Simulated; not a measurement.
# RbBi3Sb: one candidate of a structure search, part 3 of 3

Where does this trial cell of RbBi3Sb go when cell and atoms are let free?

DFT PBE, scalar-relativistic, plane waves, PAW. The steps go on from the part before.

## 4. Final relaxation

The end of the coarse run is made exact in the group found at a tolerance of 0.06 Å and reduced to its primitive cell.

input.yaml

```yaml
crystal:
  lattice:
    - [6.0526449683, 0.0, 0.0]
    - [0.0, 6.0526449683, 0.0]
    - [0.0, 0.0, 6.0526449683]
  atoms:
    - { symbol: Rb, position: [0.5, 0.5, 0.5] }
    - { symbol: Sb, position: [0.0, 0.0, 0.0] }
    - { symbol: Bi, position: [0.0, 0.5, 0.5] }
    - { symbol: Bi, position: [0.5, 0.0, 0.5] }
    - { symbol: Bi, position: [0.5, 0.5, 0.0] }
basis:
  ecutwfc: 420
kpoints:
  mp_grid: { grid: [6, 6, 6] }
hamiltonian:
  xc: pbe
scf:
  occupations: { method: gaussian, width: 0.1 }
output:
  forces: true
  stress: true
  eigenvalues: true
relax:
  adjacent_minimum: "off"
  f_tol: 0.01
  max_steps: 80
  cell: { stress_tol: 0.05 }
```

The run is started by

```console
> dft run input.yaml --threads 1 --pin off --max-ram 2048MiB --backend cpu --events-out ev --progress --plain --runs-dir out
```

Standard output, cut to the lines that bear on the results:

```text
Warning: RAYON_NUM_THREADS=1 ignored (pool sized by the plan → 1); use --threads N
[...]
Pseudopotentials: kind: paw
Pseudopotential: Rb, paw, valence charge 9, recommended cutoff 420 eV (normal), Rb.paw
Pseudopotential: Sb, paw, valence charge 15, recommended cutoff 420 eV (normal), Sb.paw
Pseudopotential: Bi, paw, valence charge 15, recommended cutoff 420 eV (normal), Bi.paw
Functional definition: PBE
[...]
Crystal: 5 atoms, lattice volume = 221.736 Å³
[...]
  cell:  # Å, volume = 221.3919 Å³
    - [6.049515475719189, 4.81482486096809e-35, 3.209883240645393e-35]
    - [-8.024708101613483e-35, 6.049515475719189, 0.0]
    - [-1.6049416203226965e-35, 0.0, 6.049515475719189]
  atoms:
    - { symbol: Rb, position: [0.5, 0.5, 0.5] }
    - { symbol: Sb, position: [-8.816692397326921e-36, 1.0109365342799665e-36, -3.314546014032682e-38] }
    - { symbol: Bi, position: [3.1156732531907165e-36, 0.5, 0.5] }
    - { symbol: Bi, position: [0.5, -1.1435183748412737e-36, 0.5] }
    - { symbol: Bi, position: [0.5, 0.5, 1.3258184056130762e-37] }
```

Wall time 20 s (1 thread of Intel Xeon 6975P-C (Granite Rapids), shared host); peak memory 0.58 GiB.

The steps of the relaxation:

| step | energy from step 1 (eV/cell) | largest force component (eV/Å) | pressure (GPa) | volume (Å³) |
| --- | --- | --- | --- | --- |
| 1 | 0.0000 | 0.0000 | -0.06 | 221.74 |
| 2 | -0.0001 | 0.0000 | -0.03 | 221.39 |
| 3 | -0.0001 | 0.0000 | -0.03 | 221.39 |

Step 1 is the start. Step 3 repeats the geometry before it on a plane-wave basis chosen anew for that cell, so its energy need not be comparable with the rows above.

|  | before | after | change |
| --- | --- | --- | --- |
| a (Å) | 6.053 | 6.050 | -0.1 % |
| b (Å) | 6.053 | 6.050 | -0.1 % |
| c (Å) | 6.053 | 6.050 | -0.1 % |
| volume (Å³/atom) | 44.35 | 44.28 | -0.2 % |
| shortest distance (Å) | 3.026 | 3.025 | -0.1 % |
| space group (0.01 Å) | Pm-3m | Pm-3m | same |

Forces and stress were held to the start's 48 operations: a distortion of lower symmetry was not tested.

## 5. Variant: dispersion d3bj

input.yaml

```yaml
crystal:
  lattice:
    - [6.0495154757, 0.0, 0.0]
    - [0.0, 6.0495154757, 0.0]
    - [0.0, 0.0, 6.0495154757]
  atoms:
    - { symbol: Rb, position: [0.5, 0.5, 0.5] }
    - { symbol: Sb, position: [0.0, 0.0, 0.0] }
    - { symbol: Bi, position: [0.0, 0.5, 0.5] }
    - { symbol: Bi, position: [0.5, 0.0, 0.5] }
    - { symbol: Bi, position: [0.5, 0.5, 0.0] }
basis:
  ecutwfc: 420
kpoints:
  mp_grid: { grid: [6, 6, 6] }
hamiltonian:
  xc: pbe
  dispersion: d3bj
scf:
  occupations: { method: gaussian, width: 0.1 }
output:
  forces: true
  eigenvalues: true
  stress: true
```

The run is started by

```console
> dft run input.yaml --threads 1 --pin off --max-ram 2048MiB --backend cpu --events-out ev --progress --plain --runs-dir out
```

Standard output, cut to the lines that bear on the results:

```text
Warning: RAYON_NUM_THREADS=1 ignored (pool sized by the plan → 1); use --threads N
[...]
[... 5 set-up lines as earlier in the session ...]
[...]
Crystal: 5 atoms, lattice volume = 221.392 Å³
[...]
  atom   2  Sb     0.00000000    -0.00000000    -0.00000000
  atom   3  Bi     0.00000000     0.00000000     0.00000000
  atom   4  Bi     0.00000000    -0.00000000     0.00000000
  atom   5  Bi     0.00000000    -0.00000000    -0.00000000
[...]
--- Stress (GPa, compression-positive) ---
       -1.218189      -0.000000       0.000000
       -0.000000      -1.218189       0.000000
        0.000000       0.000000      -1.218189
  P = ⅓ Tr σ = -1.2182 GPa (-12.182 kbar)
--- Band table (eV; the first three rows and the last of 20) ---
[...]
```

It took 5.5 s on 1 thread of Intel Xeon 6975P-C (Granite Rapids), shared host; peak memory 0.56 GiB.

```tsv
run	ending	energy change	pressure (GPa)	gap (eV)	force (eV/Å)	cycles	time
step 4	converged	0	0.0	0.00	0.00	-	20 s
variant	converged	-325.2 meV/atom (offset of the dispersion model)	-1.2	0.00	0.00	7	5.5 s
```

Changing the dispersion term moves the energy by -325.2 meV/atom, and the pressure goes from 0.0 to -1.2 GPa. The dispersion term adds attraction between atoms and pulls the pressure down.

## 6. Summary of results

The summary covers parts 1 to 3. Changes of volume or cell count from the first structure of part 1.

| quantity | value |
| --- | --- |
| symmetry at the end (tolerance 0.05 Å) | space group Pm-3m (No. 221) |
| conventional cell | a = 6.050 Å, b = 6.050 Å, c = 6.050 Å, α = 90.00°, β = 90.00°, γ = 90.00° |
| volume | 44.28 Å³/atom |
| energy over the elements | +1.39 eV/atom |
| gap on the mesh | none (metal) |

**Reading.** The space group Pm-3m (No. 221) is kept, and the volume per atom grows by 42.6 % from the first guess. The formation energy is positive, so the separate elements lie lower. No finished test with a distortion of lower symmetry is shown, so the end may be a saddle point. The runs treat Bi, Sb without spin-orbit coupling.
